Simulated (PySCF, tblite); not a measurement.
# C4H6Cl2Ge: geometry, infrared bands and NMR shifts

What infrared bands and NMR shifts should C4H6Cl2Ge (`Cl[CH](Cl)[GeH2][CH]1C=C1`) show?

Programs: tblite 0.8.0 and PySCF 2.14.0, with density-fitted response routines of our own. Each step states its level of theory. These are calculated values for one molecule in the gas phase, unless marked as measured. Atoms are numbered from 0 throughout.

### 1 The molecule as given

13 atoms, charge 0, multiplicity 1; geometry from: force field or distance geometry start.

Bonds of the start (Å): Cl0–C1 1.77, C1–Cl2 1.79, C1–Ge3 1.95, Ge3–C4 1.95, C4–C5 1.41, C5–C6 1.46, C6–C4 1.41, C1–H7 1.10, Ge3–H8 1.55, Ge3–H9 1.53, C4–H10 1.10, C5–H11 1.08, C6–H12 1.08.

### 2 Geometry optimisation with GFN2-xTB

Job settings and geometry (Å):

```
{"job": {"kind": "relax", "xc": "GFN2-xTB", "basis": "xTB"}, "charge": 0, "multiplicity": 1}
Cl    -2.399200    -1.026500    -0.797100
C     -2.038000     0.083600     0.537700
Cl    -1.973000    -0.840300     2.074000
Ge    -0.308900     0.930600     0.229000
C      1.085500    -0.433500     0.184800
C      1.258100    -0.977300    -1.101100
C      2.211700    -0.021000    -0.551200
H     -2.811800     0.865000     0.616900
H     -0.002900     1.908300     1.393800
H     -0.353700     1.697100    -1.099900
H      1.284400    -1.122900     1.021100
H      0.931700    -1.629400    -1.900600
H      3.111700     0.566700    -0.625000
```

On the command line:

```console
$ OMP_NUM_THREADS=1 python probes_run.py task.json out
```

The driver reads the jobs from task.json and runs them one after another.

Standard output:

```text
step      E/eV     max force
  0    -611.49771    6.538
  1    -612.55890    1.396
  2    -612.69210    0.927
  3    -612.74802    0.866
  4    -612.77374    1.107
  5    -612.80864    0.574
  6    -612.87277    0.552
  7    -612.88930    0.384
  8    -612.90105    0.280
  9    -612.90957    0.265
 10    -612.91932    0.323
 11    -612.92719    0.279
 12    -612.93252    0.177
 13    -612.93570    0.137
 14    -612.93852    0.155
 15    -612.94142    0.160
 16    -612.94378    0.143
 17    -612.94549    0.113
 18    -612.94695    0.112
 19    -612.94869    0.133
 20    -612.95090    0.148
 21    -612.95310    0.145
 22    -612.95461    0.082
 23    -612.95541    0.066
 24    -612.95597    0.078
 25    -612.95660    0.100
 26    -612.95725    0.086
 27    -612.95782    0.074
 28    -612.95831    0.059
 29    -612.95877    0.080
 30    -612.95916    0.074
 31    -612.95941    0.039
 32    -612.95953    0.028
 33    -612.95961    0.031
 34    -612.95973    0.050
 35    -612.95989    0.061
 36    -612.96008    0.050
 37    -612.96027    0.048
 38    -612.96044    0.043
 39    -612.96060    0.049
 40    -612.96080    0.067
 41    -612.96100    0.063
 42    -612.96115    0.040
 43    -612.96123    0.021
 44    -612.96128    0.016
 45    -612.96132    0.021
 46    -612.96139    0.030
 47    -612.96147    0.036
 48    -612.96156    0.031
 49    -612.96163    0.023
 50    -612.96168    0.018
 51    -612.96172    0.018
 52    -612.96177    0.023
 53    -612.96182    0.017
 54    -612.96185    0.017
 55    -612.96188    0.018
 56    -612.96194    0.026
 57    -612.96204    0.045
 58    -612.96220    0.057
 59    -612.96238    0.046
 60    -612.96249    0.018
 61    -612.96254    0.015
 62    -612.96258    0.018
 63    -612.96263    0.026
 64    -612.96270    0.022
 65    -612.96275    0.015
 66    -612.96277    0.012
 67    -612.96279    0.011
 68    -612.96281    0.012
 69    -612.96283    0.014
 70    -612.96286    0.015
 71    -612.96288    0.013
 72    -612.96290    0.012
 73    -612.96292    0.012
 74    -612.96295    0.016
 75    -612.96300    0.021
 76    -612.96307    0.028
 77    -612.96317    0.029
 78    -612.96331    0.042
 79    -612.96348    0.051
 80    -612.96370    0.043
 81    -612.96394    0.036
 82    -612.96415    0.028
 83    -612.96430    0.041
 84    -612.96444    0.047
 85    -612.96459    0.040
 86    -612.96478    0.047
 87    -612.96486    0.079
 88    -612.96507    0.032
 89    -612.96521    0.031
 90    -612.96552    0.050
 91    -612.96582    0.071
 92    -612.96616    0.062
 93    -612.96638    0.047
 94    -612.96652    0.049
 95    -612.96667    0.047
 96    -612.96705    0.079
 97    -612.96742    0.058
 98    -612.96799    0.051
 99    -612.96824    0.023
100    -612.96830    0.056
101    -612.96838    0.018
102    -612.96841    0.017
103    -612.96848    0.021
104    -612.96853    0.028
105    -612.96862    0.028
106    -612.96868    0.043
107    -612.96870    0.020
108    -612.96871    0.008
```

The steps of the relaxation: (not every step is listed)

| step | energy from step 0 (eV) | largest force (eV/Å) |
| --- | --- | --- |
| 0 | 0.0000 | 6.5384 |
| 1 | -1.0612 | 1.3957 |
| 2 | -1.1944 | 0.9275 |
| 3 | -1.2503 | 0.8663 |
| 4 | -1.2760 | 1.1075 |
| 5 | -1.3109 | 0.5740 |
| 6 | -1.3751 | 0.5517 |
| 7 | -1.3916 | 0.3837 |
| 8 | -1.4033 | 0.2803 |
| 17 | -1.4478 | 0.1131 |
| 26 | -1.4595 | 0.0864 |
| 35 | -1.4622 | 0.0607 |
| 44 | -1.4636 | 0.0164 |
| 53 | -1.4641 | 0.0175 |
| 62 | -1.4649 | 0.0181 |
| 71 | -1.4652 | 0.0128 |
| 80 | -1.4660 | 0.0435 |
| 89 | -1.4675 | 0.0309 |
| 98 | -1.4703 | 0.0514 |
| 103 | -1.4708 | 0.0212 |
| 104 | -1.4708 | 0.0278 |
| 105 | -1.4709 | 0.0284 |
| 106 | -1.4710 | 0.0426 |
| 107 | -1.4710 | 0.0197 |
| 108 | -1.4710 | 0.0082 |

Distances of close pairs at the start and the end, largest changes first:

| bond | before (Å) | after (Å) | change (Å) |
| --- | --- | --- | --- |
| C5–C6 | 1.458 | 1.293 | -0.165 |
| C4–C5 | 1.407 | 1.510 | +0.103 |
| C4–C6 | 1.407 | 1.509 | +0.101 |
| C1–Ge3 | 1.950 | 2.002 | +0.052 |
| Ge3–H8 | 1.551 | 1.507 | -0.044 |
| Ge3–H9 | 1.535 | 1.507 | -0.028 |
| C1–Cl2 | 1.794 | 1.769 | -0.024 |
| C5–H11 | 1.082 | 1.062 | -0.020 |

The next job starts from the end point, and lists it.

### 3 Harmonic vibrations with GFN2-xTB

Job settings and geometry (Å):

```
{"job": {"kind": "ir", "xc": "GFN2-xTB", "basis": "xTB"}, "charge": 0, "multiplicity": 1}
Cl    -2.174969    -0.799296    -1.092327
C     -2.026522     0.089491     0.428597
Cl    -1.985403    -1.036851     1.792616
Ge    -0.282696     1.072770     0.409248
C      1.168016    -0.245003     0.256863
C      1.288748    -1.131688    -0.959024
C      2.185444    -0.205386    -0.856362
H     -2.930901     0.683765     0.534922
H     -0.260656     1.866062     1.690490
H     -0.365974     2.020270    -0.759424
H      1.483750    -0.661899     1.213363
H      0.849781    -1.955653    -1.464861
H      3.046994     0.303903    -1.211829
```

Standard output:

```text
mode    cm-1     km/mol
  1      21.2      0.35
  2      39.1      0.31
  3      77.7      1.19
  4     112.7      0.17
  5     166.8      5.22
  6     216.5      0.90
  7     264.7      3.40
  8     323.1     15.37
  9     411.1     37.34
 10     517.0      3.39
 11     546.9     13.88
 12     612.1     21.60
 13     661.2    288.17
 14     666.8     20.39
 15     694.4     16.46
 16     723.9     32.77
 17     743.3     19.87
 18     793.2    153.85
 19     831.0      1.66
 20     915.2      1.92
 21     926.8      6.67
 22    1003.9     20.41
 23    1084.1     10.01
 24    1155.9      6.06
 25    1160.1     48.38
 26    1255.3     25.59
 27    1776.7      3.25
 28    1920.8    226.99
 29    1994.4    463.37
 30    2920.3     43.63
 31    2957.9      1.95
 32    3220.5      3.38
 33    3247.8      0.92
```

The strongest bands and the atoms that carry them (share of the mass-weighted mode):

| cm⁻¹ | km/mol | atoms |
| --- | --- | --- |
| 411 | 37.3 | H8 33 %, H9 28 %, Ge3 16 % |
| 661 | 288.2 | H8 40 %, H9 34 % |
| 724 | 32.8 | C1 70 %, Cl0 10 % |
| 793 | 153.8 | H8 48 %, H9 47 % |
| 1160 | 48.4 | H7 94 % |
| 1921 | 227.0 | H8 52 %, H9 47 % |
| 1994 | 463.4 | H9 51 %, H8 47 % |
| 2920 | 43.6 | H10 93 % |

### 4 Shielding tensors: PBE0/pcSseg-1

Same as in step 3 but for these lines:

```diff
@@ -1,2 +1,2 @@
-{"job": {"kind": "ir", "xc": "GFN2-xTB", "basis": "xTB"}, "charge": 0, "multiplicity": 1}
+{"job": {"kind": "nmr", "xc": "PBE0", "basis": "pcSseg-1"}, "charge": 0, "multiplicity": 1}
 Cl    -2.174969    -0.799296    -1.092327
```

Level: GIAO PBE0/pcSseg-1 NMR shielding, non-relativistic, gas phase.

Standard output:

```text
coarse grid: 55600 points
cycle   1  E = -3152.2200029812  dE =  2.538e-01  |g| = 9.012e-01  |ddm| = 3.490e+00
cycle   2  E = -3152.1694351161  dE =  5.057e-02  |g| = 9.735e-01  |ddm| = 1.121e+00
cycle   3  E = -3152.2888846037  dE = -1.194e-01  |g| = 1.511e-01  |ddm| = 7.888e-01
cycle   4  E = -3152.2937785502  dE = -4.894e-03  |g| = 6.793e-02  |ddm| = 1.784e-01
cycle   5  E = -3152.2947324420  dE = -9.539e-04  |g| = 7.366e-03  |ddm| = 5.394e-02
cycle   6  E = -3152.2947435251  dE = -1.108e-05  |g| = 2.853e-03  |ddm| = 1.076e-02
cycle   7  E = -3152.2947450611  dE = -1.536e-06  |g| = 1.276e-03  |ddm| = 3.029e-03
final grid: 113600 points
cycle   8  E = -3152.2947275985  dE =  8.212e-07  |g| = 2.270e-03  |ddm| = 3.202e-03
cycle   9  E = -3152.2947243775  dE =  3.221e-06  |g| = 4.255e-03  |ddm| = 4.914e-03
cycle  10  E = -3152.2947288666  dE = -4.489e-06  |g| = 2.069e-04  |ddm| = 3.155e-03
cycle  11  E = -3152.2947288755  dE = -8.896e-09  |g| = 2.562e-05  |ddm| = 2.046e-04
cycle  12  E = -3152.2947288756  dE = -1.437e-10  |g| = 5.313e-06  |ddm| = 2.715e-05
converged SCF energy = -3152.2947288756

GIAO shielding tensors (ppm)
atom      isotropic    diamagn.    paramagn.     s11        s22        s33       span
  0 Cl     741.109    1146.711    -405.603    453.905    758.227   1011.193    557.288
  1 C      111.395     250.380    -138.985     73.168    125.833    135.184     62.016
  2 Cl     737.185    1146.169    -408.985    451.184    740.807   1019.562    568.378
  3 Ge    1445.140    2751.919   -1306.779   1360.982   1481.955   1492.482    131.500
  4 C      180.816     240.348     -59.532    135.140    151.190    256.117    120.977
  5 C       63.836     251.007    -187.170    -86.151     96.861    180.799    266.950
  6 C       67.245     257.386    -190.141    -79.806     99.914    181.628    261.434
  7 H       25.910      29.726      -3.815     21.369     25.405     30.957      9.588
  8 H       27.262      28.117      -0.855     20.466     22.669     38.651     18.185
  9 H       27.841      27.999      -0.158     20.902     23.445     39.177     18.275
 10 H       30.102      27.989       2.113     22.661     26.899     40.745     18.084
 11 H       23.957      30.631      -6.674     19.857     24.316     27.699      7.842
 12 H       24.287      32.002      -7.715     20.992     24.980     26.889      5.897
```

It took 56 s on 1 thread of Arm Neoverse N1, shared host; peak memory 0.98 GiB.

The references, computed at this level on geometries of the same kind, shield at (ppm): 1H TMS 31.72, 13C TMS 186.9, 73Ge GeMe4 1331, 35Cl HCl 950. Their shielding less the atom's gives the shift. The references are single molecules in the gas phase. Atoms listed in one row are averaged.

| atoms | environment | σ (ppm) | δ (ppm) |
| --- | --- | --- | --- |
| C5, C6 | alkene CH | 65.5 | 121.4 |
| C1 | sp3 CH bonded to 2 Cl and Ge | 111.4 | 75.5 |
| C4 | three-membered-ring carbon | 180.8 | 6.1 |
| H11, H12 | hydrogen on an alkene CH | 24.12 | 7.59 |
| H7 | hydrogen on an sp3 CH bonded to 2 Cl and Ge | 25.91 | 5.81 |
| H8, H9 | hydrogen on a germanium bonded to 2 C | 27.55 | 4.17 |
| H10 | hydrogen on a three-membered-ring carbon | 30.10 | 1.62 |
| Cl0, Cl2 | chlorine bonded to C | 739 | 211 |
| Ge3 | germanium bonded to 2 C, 2 H | 1445 | -114 |

The run also stored atomic charges by several schemes (e):

| atoms | Mulliken | IAO | Hirshfeld | ESP fit |
| --- | --- | --- | --- | --- |
| Cl0, Cl2 | -0.08 | -0.07 | -0.05 | -0.04 |
| C1 | -0.45 | -0.35 | -0.06 | -0.49 |
| Ge3 | 0.58 | 0.63 | 0.30 | 0.30 |
| C4 | -0.44 | -0.36 | -0.13 | -0.05 |
| C5, C6 | -0.03 | -0.14 | -0.04 | -0.22 |

Mayer bond orders: Cl0–C1 0.97, C1–Cl2 0.97, C1–Ge3 0.73, Ge3–C4 0.91, C4–C5 0.89, C5–C6 1.74, C6–C4 0.89.

Ring of atoms C4, C5, C6: NICS(0) -27.9, NICS(1) -5.4, NICS(1)zz -12.3 ppm (means of both faces).

In rings of three or four atoms NICS is ruled by the nearby σ bonds, so it says little on aromaticity.

### 5 Results

```
                                                                quantity                       value
                               strongest single infrared mode (GFN2-xTB)       1994 cm⁻¹, 463 km/mol
                                            zero-point energy (GFN2-xTB)               48.6 kcal/mol
 13C shifts against TMS (PBE0/pcSseg-1, means over atoms taken as alike)        121.4, 75.5, 6.1 ppm
  1H shifts against TMS (PBE0/pcSseg-1, means over atoms taken as alike)  7.59, 5.81, 4.17, 1.62 ppm
35Cl shifts against HCl (PBE0/pcSseg-1, means over atoms taken as alike)                     211 ppm
                               73Ge shifts against GeMe4 (PBE0/pcSseg-1)                    -114 ppm
```

In words: Over 108 steps the energy fell by 1.471 eV; of the close pairs, C5–C6 changed most, 1.458 to 1.293 Å. No mode is imaginary among the 33: a minimum at this level. The strongest single mode, at 1994 cm⁻¹, moves mainly H9 and H8. Unscaled tight-binding wavenumbers are off by several per cent, some by more. Its intensities can rank the bands wrongly. C1 stands next to heavy halogen, whose spin-orbit shielding this run leaves out, so the computed shift lies too far downfield, most of all for carbon beside Br or I. C5, C6 (mean) (alkene CH) lies farthest downfield among carbon, at 121.4 ppm; the olefinic region. The most deshielded hydrogen is H11, H12 (mean) (hydrogen on an alkene CH), at 7.59 ppm: olefinic region. At PBE0/pcSseg-1: Shielding is most anisotropic at Cl0, Cl2 (span 563 ppm, paramagnetic term -407 ppm). Spin-orbit coupling is left out, which matters for shieldings and couplings at and beside the heavy atoms.
